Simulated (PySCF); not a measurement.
# CH3BrGaN: core binding energies at several levels of theory

Aim: compute the core binding energies of CH3BrGaN (`C#[N+][GaH2-][Br]`) at several levels, and see how far they spread and what each costs.

Programs: PySCF 2.14.0, with density-fitted response routines of our own. Each step states its level of theory. These are calculated values for one molecule in the gas phase, unless marked as measured. Atoms count from 0, in the outputs and in this text.

### 1 Starting geometry

7 atoms, charge 0, multiplicity 1; geometry from: GFN2-xTB. The atoms were then displaced at random by about 0.01 Å, so the start is not that level's minimum.

Bonds of the start (Å): C0–N1 1.16, N1–Ga2 2.16, Ga2–Br3 2.27, C0–H4 1.05, Ga2–H5 1.55, Ga2–H6 1.53.

### 2 Geometry optimisation at PBE0-D3(BJ)/def2-SVP

What the job is given:

```
{"job": {"xc": "PBE0", "basis": "def2-SVP", "d3": "d3bj", "grid": 1, "shake": 0.01, "kind": "geom"}, "charge": 0, "multiplicity": 1}
C      1.950060    -0.149440    -0.084060
N      0.830810    -0.343580     0.151950
Ga    -1.316150    -0.094120     0.162000
Br    -1.283280     1.790530    -1.109490
H      2.946970     0.060760    -0.317130
H     -1.452810     0.119970     1.686750
H     -1.641660    -1.413230    -0.539950
```

Launch:

```bash
> OMP_NUM_THREADS=1 python probes_run.py task.json out
```

One launch serves the whole session: the jobs run in the order shown.

The program printed:

```text
step   0  E = -4592.39654551  max force = 0.058420
step   1  E = -4592.39989439  max force = 0.007961
step   2  E = -4592.40039994  max force = 0.003548
step   3  E = -4592.40065504  max force = 0.003266
step   4  E = -4592.40066047  max force = 0.001067
step   5  E = -4592.40065973  max force = 0.001019
step   6  E = -4592.40065829  max force = 0.001114
step   7  E = -4592.40065786  max force = 0.001025
step   8  E = -4592.40065764  max force = 0.001028
step   9  E = -4592.40065749  max force = 0.001025
step  10  E = -4592.40065740  max force = 0.001029
step  11  E = -4592.40065736  max force = 0.001029
step  12  E = -4592.40065733  max force = 0.001029
step  13  E = -4592.40065729  max force = 0.001029
step  14  E = -4592.40065725  max force = 0.001030
step  15  E = -4592.40065722  max force = 0.001030
step  16  E = -4592.40065718  max force = 0.001029
step  17  E = -4592.40065714  max force = 0.001029
step  18  E = -4592.40065710  max force = 0.001030
step  19  E = -4592.40065707  max force = 0.001029
step  20  E = -4592.40065703  max force = 0.001029
step  21  E = -4592.40065699  max force = 0.001030
step  22  E = -4592.40065695  max force = 0.001030
step  23  E = -4592.40065691  max force = 0.001029
step  24  E = -4592.40065686  max force = 0.001030
step  25  E = -4592.40065682  max force = 0.001030
step  26  E = -4592.40065678  max force = 0.001029
step  27  E = -4592.40065673  max force = 0.001030
step  28  E = -4592.40065669  max force = 0.001030
step  29  E = -4592.40065665  max force = 0.001029
step  30  E = -4592.40065660  max force = 0.001030
step  31  E = -4592.40065656  max force = 0.001030
step  32  E = -4592.40065651  max force = 0.001029
step  33  E = -4592.40065647  max force = 0.001030
step  34  E = -4592.40065642  max force = 0.001030
step  35  E = -4592.40065637  max force = 0.001029
step  36  E = -4592.40065632  max force = 0.001030
step  37  E = -4592.40065628  max force = 0.001030
step  38  E = -4592.40065623  max force = 0.001029
step  39  E = -4592.40065618  max force = 0.001030
step  40  E = -4592.40065613  max force = 0.001030
step  41  E = -4592.40065608  max force = 0.001029
step  42  E = -4592.40065603  max force = 0.001030
step  43  E = -4592.40065598  max force = 0.001030
step  44  E = -4592.40065593  max force = 0.001029
step  45  E = -4592.40065588  max force = 0.001030
optimisation not converged
```

Run time: 3.6 min. Hardware: 1 thread of Arm Neoverse V1, shared host; peak memory 0.43 GiB.

Relaxation path: (not every step is listed)

```
step  energy from step 0 (eV)  largest force component (eV/Å)
   0                   0.0000                          3.0041
   1                  -0.0911                          0.4094
   2                  -0.1049                          0.1824
   3                  -0.1118                          0.1679
   4                  -0.1120                          0.0549
   5                  -0.1120                          0.0524
   6                  -0.1119                          0.0573
   7                  -0.1119                          0.0527
   8                  -0.1119                          0.0529
  11                  -0.1119                          0.0529
  14                  -0.1119                          0.0530
  17                  -0.1119                          0.0529
  20                  -0.1119                          0.0529
  23                  -0.1119                          0.0529
  26                  -0.1119                          0.0529
  29                  -0.1119                          0.0529
  32                  -0.1119                          0.0529
  35                  -0.1119                          0.0529
  38                  -0.1119                          0.0529
  40                  -0.1119                          0.0530
  41                  -0.1119                          0.0529
  42                  -0.1119                          0.0530
  43                  -0.1119                          0.0530
  44                  -0.1119                          0.0529
  45                  -0.1118                          0.0530
```

Close pairs (by a distance rule), those that changed most:

```
   bond  before (Å)  after (Å)  change (Å)
Ga2–Br3       2.274      2.343      +0.069
  C0–H4       1.045      1.082      +0.037
 Ga2–H6       1.529      1.564      +0.035
 N1–Ga2       2.161      2.184      +0.022
 Ga2–H5       1.546      1.564      +0.018
  C0–N1       1.160      1.148      -0.012
```

The next job starts from the end point, and lists it.

The optimisation stopped before it met its thresholds, so this geometry is not quite a stationary point, and what follows inherits that.

```
                         at the end point                value
  point group (found at 0.08 Å tolerance)                   Cs
rotational constants (GHz, main isotopes)  4.020, 1.532, 1.129
                        dipole moment (D)                 6.83
```

### 3 Core-electron binding energies: SCAN, X2C

What the job is given:

```
{"job": {"kind": "xps"}, "charge": 0, "multiplicity": 1}
C      2.004482    -0.236393    -0.003624
N      0.859834    -0.231018     0.084140
Ga    -1.315602    -0.045630     0.125485
Br    -1.469576     1.882666    -1.196604
H      3.083449    -0.249143    -0.080828
H     -1.476027     0.220783     1.658426
H     -1.652763    -1.368780    -0.637352
```

With the program's defaults for keys left out, this is: delta-SCF UKS SCAN, pcX-2 on the ionised atom, pcseg-1 elsewhere, spin-free X2C.

The program printed:

```text
ground state, core basis on atom 0 (C), 128 functions
  cycle   1  E = -4632.97569480  |g| = 3.84e-01
  cycle   2  E = -4632.85453746  |g| = 8.14e-01
  cycle   3  E = -4633.00800320  |g| = 2.20e-01
  cycle   4  E = -4633.01878439  |g| = 4.50e-02
  cycle   5  E = -4633.01944882  |g| = 1.09e-02
  cycle   6  E = -4633.01949369  |g| = 1.64e-03
  cycle   7  E = -4633.01949250  |g| = 5.70e-04
  cycle   8  E = -4633.01949610  |g| = 1.05e-04
  E(ground) = -4633.42828554 Eh
hole in C 1s of atom 0
  cycle   1  E = -4621.65139210  |g| = 1.49e+00
  cycle   2  E = -4611.81483971  |g| = 3.08e+00
  cycle   3  E = -4621.47784783  |g| = 1.04e+00
  cycle   4  E = -4621.86311457  |g| = 8.63e-01
  cycle   5  E = -4618.36495269  |g| = 1.75e+00
  cycle   6  E = -4622.12267324  |g| = 4.10e-01
  cycle   7  E = -4618.64762315  |g| = 1.78e+00
  cycle   8  E = -4618.45874651  |g| = 1.76e+00
  cycle   9  E = -4618.39362268  |g| = 1.75e+00
  cycle  10  E = -4618.40245595  |g| = 1.75e+00
  cycle  11  E = -4618.93455874  |g| = 1.80e+00
  cycle  12  E = -4619.15855549  |g| = 1.79e+00
  cycle  13  E = -4619.71959258  |g| = 1.69e+00
  cycle  14  E = -4620.50208733  |g| = 1.44e+00
  cycle  15  E = -4621.99041259  |g| = 6.75e-01
  cycle  16  E = -4622.06895469  |g| = 4.38e-01
  cycle  17  E = -4622.09457016  |g| = 4.29e-01
  cycle  18  E = -4622.21104145  |g| = 8.17e-02
  cycle  19  E = -4622.21795608  |g| = 1.59e-02
  cycle  20  E = -4622.21737495  |g| = 3.09e-02
  cycle  21  E = -4622.21823525  |g| = 6.56e-03
  cycle  22  E = -4622.21827256  |g| = 4.24e-03
  cycle  23  E = -4622.21828083  |g| = 4.38e-03
  cycle  24  E = -4622.21830226  |g| = 1.09e-03
  cycle  25  E = -4622.21830810  |g| = 1.02e-03
  cycle  26  E = -4622.21830735  |g| = 1.36e-03
  cycle  27  E = -4622.21831026  |g| = 2.05e-03
  cycle  28  E = -4622.21830888  |g| = 1.99e-03
  cycle  29  E = -4622.21831088  |g| = 2.04e-03
  cycle  30  E = -4622.21830756  |g| = 2.39e-03
  cycle  31  E = -4622.21830479  |g| = 2.44e-03
  cycle  32  E = -4622.21831030  |g| = 1.97e-03
  cycle  33  E = -4622.21831487  |g| = 1.90e-03
  cycle  34  E = -4622.21831542  |g| = 1.88e-03
  cycle  35  E = -4622.21832481  |g| = 2.05e-03
  cycle  36  E = -4622.21831815  |g| = 1.87e-03
  cycle  37  E = -4622.21833022  |g| = 5.08e-04
  cycle  38  E = -4622.21831621  |g| = 2.93e-03
  cycle  39  E = -4622.21832495  |g| = 3.61e-04
  E(ion) = -4622.62513719 Eh   <S^2> = 1.0882   hole on atom = 1.000   binding energy = 293.969 eV
ground state, core basis on atom 1 (N), 128 functions
  cycle   1  E = -4633.03022785  |g| = 7.39e-02
  cycle   2  E = -4633.02966839  |g| = 5.49e-02
  cycle   3  E = -4633.02881301  |g| = 8.33e-02
  cycle   4  E = -4633.03031978  |g| = 4.70e-03
  cycle   5  E = -4633.03032173  |g| = 6.60e-04
  cycle   6  E = -4633.03032324  |g| = 1.61e-04
  E(ground) = -4633.43580581 Eh
hole in N 1s of atom 1
  cycle   1  E = -4617.34781219  |g| = 1.85e+00
  cycle   2  E = -4611.97643297  |g| = 2.77e+00
  cycle   3  E = -4617.20384499  |g| = 1.05e+00
  cycle   4  E = -4617.88489135  |g| = 6.16e-01
  cycle   5  E = -4616.52733474  |g| = 1.34e+00
  cycle   6  E = -4617.98426583  |g| = 3.25e-01
  cycle   7  E = -4614.19877195  |g| = 1.64e+00
  cycle   8  E = -4614.32830518  |g| = 1.65e+00
  cycle   9  E = -4614.40797384  |g| = 1.66e+00
  cycle  10  E = -4614.06768384  |g| = 1.64e+00
  cycle  11  E = -4614.20815899  |g| = 1.66e+00
  cycle  12  E = -4614.30800122  |g| = 1.68e+00
  cycle  13  E = -4614.23451193  |g| = 1.67e+00
  cycle  14  E = -4616.43833026  |g| = 1.33e+00
  cycle  15  E = -4617.89921646  |g| = 6.09e-01
  cycle  16  E = -4617.02926979  |g| = 1.07e+00
  cycle  17  E = -4617.70491913  |g| = 7.91e-01
  cycle  18  E = -4618.03678407  |g| = 1.19e-01
  cycle  19  E = -4617.91795521  |g| = 3.48e-01
  cycle  20  E = -4617.99995364  |g| = 2.28e-01
  cycle  21  E = -4618.01914452  |g| = 1.88e-01
  cycle  22  E = -4618.01878742  |g| = 1.87e-01
  cycle  23  E = -4618.02255509  |g| = 1.76e-01
  cycle  24  E = -4618.01418408  |g| = 1.95e-01
  cycle  25  E = -4617.99223722  |g| = 2.32e-01
  cycle  26  E = -4618.03095060  |g| = 1.52e-01
  cycle  27  E = -4618.05017105  |g| = 7.81e-02
  cycle  28  E = -4618.05696102  |g| = 1.09e-02
  cycle  29  E = -4618.05650577  |g| = 2.61e-02
  cycle  30  E = -4618.05636811  |g| = 2.53e-02
  cycle  31  E = -4618.05698108  |g| = 1.02e-02
  cycle  32  E = -4618.05709393  |g| = 1.00e-03
  cycle  33  E = -4618.05709367  |g| = 1.38e-03
  cycle  34  E = -4618.05709374  |g| = 1.39e-03
  cycle  35  E = -4618.05709466  |g| = 8.51e-04
  cycle  36  E = -4618.05709591  |g| = 8.73e-05
  E(ion) = -4618.46151138 Eh   <S^2> = 1.1601   hole on atom = 1.000   binding energy = 407.471 eV
```

It took 17 s on 1 thread of Arm Neoverse V1, shared host; peak memory 0.44 GiB.

Binding energies by hole, beside the orbital energy of the ground state; the difference holds orbital relaxation and, for a density functional, its self-interaction error:

```
     hole  stands for                       environment          ΔSCF (eV)  −ε (eV)   ⟨S²⟩
C1s on C0          C0             nitrilium-type carbon  293.97 (doubtful)    277.0  1.088
N1s on N1          N1  donor nitrogen of a Lewis adduct  407.47 (doubtful)    388.6  1.160
```

Doubtful: the ion did not converge, its hole moved, or its ⟨S²⟩ is well above 0.75.

### 4 X-ray photoelectron lines: B3LYP, X2C

Same as in step 3 but for these lines:

```diff
@@ -1,2 +1,2 @@
-{"job": {"kind": "xps"}, "charge": 0, "multiplicity": 1}
+{"job": {"kind": "xps", "xc": "B3LYP"}, "charge": 0, "multiplicity": 1}
 C      2.004482    -0.236393    -0.003624
```

With the program's defaults for keys left out, this is: delta-SCF UKS B3LYP, pcX-2 on the ionised atom, pcseg-1 elsewhere, spin-free X2C.

The program printed:

```text
ground state, core basis on atom 0 (C), 128 functions
  cycle   1  E = -4633.20524545  |g| = 3.82e-01
  cycle   2  E = -4633.13018689  |g| = 7.17e-01
  cycle   3  E = -4633.24526080  |g| = 1.70e-01
  cycle   4  E = -4633.25150775  |g| = 4.39e-02
  cycle   5  E = -4633.25203935  |g| = 5.62e-03
  cycle   6  E = -4633.25205076  |g| = 1.02e-03
  cycle   7  E = -4633.25205101  |g| = 1.95e-04
  E(ground) = -4633.26029623 Eh
hole in C 1s of atom 0
  cycle   1  E = -4621.88396364  |g| = 1.49e+00
  cycle   2  E = -4612.15723041  |g| = 3.12e+00
  cycle   3  E = -4621.81359789  |g| = 9.63e-01
  cycle   4  E = -4622.18508856  |g| = 7.35e-01
  cycle   5  E = -4619.58805036  |g| = 1.79e+00
  cycle   6  E = -4622.38348530  |g| = 3.49e-01
  cycle   7  E = -4622.09233343  |g| = 7.06e-01
  cycle   8  E = -4622.21428600  |g| = 5.49e-01
  cycle   9  E = -4622.33076927  |g| = 3.65e-01
  cycle  10  E = -4622.42250234  |g| = 1.20e-01
  cycle  11  E = -4622.43551014  |g| = 1.61e-02
  cycle  12  E = -4622.43574283  |g| = 5.65e-03
  cycle  13  E = -4622.43579471  |g| = 2.93e-03
  cycle  14  E = -4622.43582199  |g| = 3.19e-03
  cycle  15  E = -4622.43582709  |g| = 2.12e-03
  cycle  16  E = -4622.43583339  |g| = 4.73e-04
  E(ion) = -4622.44409476 Eh   <S^2> = 0.9414   hole on atom = 1.000   binding energy = 294.324 eV
ground state, core basis on atom 1 (N), 128 functions
  cycle   1  E = -4633.26010381  |g| = 6.00e-02
  cycle   2  E = -4633.25894974  |g| = 8.06e-02
  cycle   3  E = -4633.25999015  |g| = 3.86e-02
  cycle   4  E = -4633.26030503  |g| = 1.62e-03
  cycle   5  E = -4633.26030508  |g| = 1.48e-04
  E(ground) = -4633.26866334 Eh
hole in N 1s of atom 1
  cycle   1  E = -4617.58630740  |g| = 1.86e+00
  cycle   2  E = -4612.31424919  |g| = 2.78e+00
  cycle   3  E = -4617.54151591  |g| = 1.00e+00
  cycle   4  E = -4618.15290075  |g| = 5.33e-01
  cycle   5  E = -4618.24798537  |g| = 2.65e-01
  cycle   6  E = -4617.41774076  |g| = 1.10e+00
  cycle   7  E = -4618.11293732  |g| = 4.47e-01
  cycle   8  E = -4618.24011303  |g| = 2.07e-01
  cycle   9  E = -4618.27502277  |g| = 7.11e-02
  cycle  10  E = -4618.27744340  |g| = 4.96e-02
  cycle  11  E = -4618.27976938  |g| = 5.30e-03
  cycle  12  E = -4618.27979424  |g| = 2.06e-03
  cycle  13  E = -4618.27979790  |g| = 6.13e-04
  cycle  14  E = -4618.27979790  |g| = 1.43e-04
  E(ion) = -4618.28823507 Eh   <S^2> = 1.0610   hole on atom = 1.000   binding energy = 407.638 eV
```

Run time: 18 s. Hardware: 1 thread of Arm Neoverse V1, shared host; peak memory 0.5 GiB.

Binding energies by hole, beside the orbital energy of the ground state; the difference holds orbital relaxation and, for a density functional, its self-interaction error:

```
     hole  stands for                       environment          ΔSCF (eV)  −ε (eV)   ⟨S²⟩
C1s on C0          C0             nitrilium-type carbon  294.32 (doubtful)    280.4  0.941
N1s on N1          N1  donor nitrogen of a Lewis adduct  407.64 (doubtful)    392.4  1.061
```

Doubtful: the ion did not converge, its hole moved, or its ⟨S²⟩ is well above 0.75.

### 5 Core-electron binding energies: PBE0, X2C

Same as in step 4 but for these lines:

```diff
@@ -1,2 +1,2 @@
-{"job": {"kind": "xps", "xc": "B3LYP"}, "charge": 0, "multiplicity": 1}
+{"job": {"kind": "xps", "xc": "PBE0"}, "charge": 0, "multiplicity": 1}
 C      2.004482    -0.236393    -0.003624
```

Method: delta-SCF UKS PBE0, pcX-2 on the ionised atom, pcseg-1 elsewhere, spin-free X2C.

The program printed:

```text
ground state, core basis on atom 0 (C), 128 functions
  cycle   1  E = -4632.44622492  |g| = 3.59e-01
  cycle   2  E = -4632.39954297  |g| = 6.17e-01
  cycle   3  E = -4632.48395844  |g| = 1.47e-01
  cycle   4  E = -4632.48862828  |g| = 4.00e-02
  cycle   5  E = -4632.48905444  |g| = 4.60e-03
  cycle   6  E = -4632.48906395  |g| = 1.04e-03
  cycle   7  E = -4632.48906134  |g| = 1.90e-04
  E(ground) = -4632.49633874 Eh
hole in C 1s of atom 0
  cycle   1  E = -4621.14174924  |g| = 1.50e+00
  cycle   2  E = -4613.84871219  |g| = 2.97e+00
  cycle   3  E = -4621.13841958  |g| = 9.28e-01
  cycle   4  E = -4621.45784452  |g| = 7.21e-01
  cycle   5  E = -4619.29849999  |g| = 1.71e+00
  cycle   6  E = -4621.66647811  |g| = 2.46e-01
  cycle   7  E = -4621.66691760  |g| = 1.68e-01
  cycle   8  E = -4621.68722339  |g| = 6.41e-02
  cycle   9  E = -4621.69110003  |g| = 1.77e-02
  cycle  10  E = -4621.69142509  |g| = 6.18e-03
  cycle  11  E = -4621.69150361  |g| = 3.70e-03
  cycle  12  E = -4621.69156813  |g| = 4.10e-03
  cycle  13  E = -4621.69158335  |g| = 1.64e-03
  cycle  14  E = -4621.69158847  |g| = 4.13e-04
  E(ion) = -4621.69890410 Eh   <S^2> = 0.9248   hole on atom = 1.000   binding energy = 293.813 eV
ground state, core basis on atom 1 (N), 128 functions
  cycle   1  E = -4632.49739878  |g| = 7.83e-02
  cycle   2  E = -4632.49633476  |g| = 7.84e-02
  cycle   3  E = -4632.49695643  |g| = 5.66e-02
  cycle   4  E = -4632.49762925  |g| = 3.78e-04
  cycle   5  E = -4632.49762725  |g| = 1.31e-04
  E(ground) = -4632.50499087 Eh
hole in N 1s of atom 1
  cycle   1  E = -4616.83923944  |g| = 1.86e+00
  cycle   2  E = -4611.73541559  |g| = 2.69e+00
  cycle   3  E = -4616.83021194  |g| = 9.81e-01
  cycle   4  E = -4617.42034275  |g| = 4.88e-01
  cycle   5  E = -4617.49809643  |g| = 2.53e-01
  cycle   6  E = -4617.00158255  |g| = 8.39e-01
  cycle   7  E = -4617.50090873  |g| = 1.80e-01
  cycle   8  E = -4617.52770321  |g| = 5.71e-02
  cycle   9  E = -4617.53092467  |g| = 1.46e-02
  cycle  10  E = -4617.53109829  |g| = 1.76e-02
  cycle  11  E = -4617.53128724  |g| = 1.88e-02
  cycle  12  E = -4617.53139840  |g| = 1.95e-02
  cycle  13  E = -4617.53170943  |g| = 5.71e-03
  cycle  14  E = -4617.53176515  |g| = 1.68e-03
  cycle  15  E = -4617.53176982  |g| = 3.55e-04
  E(ion) = -4617.53922957 Eh   <S^2> = 1.0258   hole on atom = 1.000   binding energy = 407.239 eV
```

Wall time 17 s (1 thread of Arm Neoverse V1, shared host); peak memory 0.5 GiB.

The holes in one table. −ε is the ground-state orbital energy:

```
     hole  stands for                       environment          ΔSCF (eV)  −ε (eV)   ⟨S²⟩
C1s on C0          C0             nitrilium-type carbon  293.81 (doubtful)    281.8  0.925
N1s on N1          N1  donor nitrogen of a Lewis adduct  407.24 (doubtful)    394.2  1.026
```

Doubtful: the ion did not converge, its hole moved, or its ⟨S²⟩ is well above 0.75.

[end of part 1 of 3]
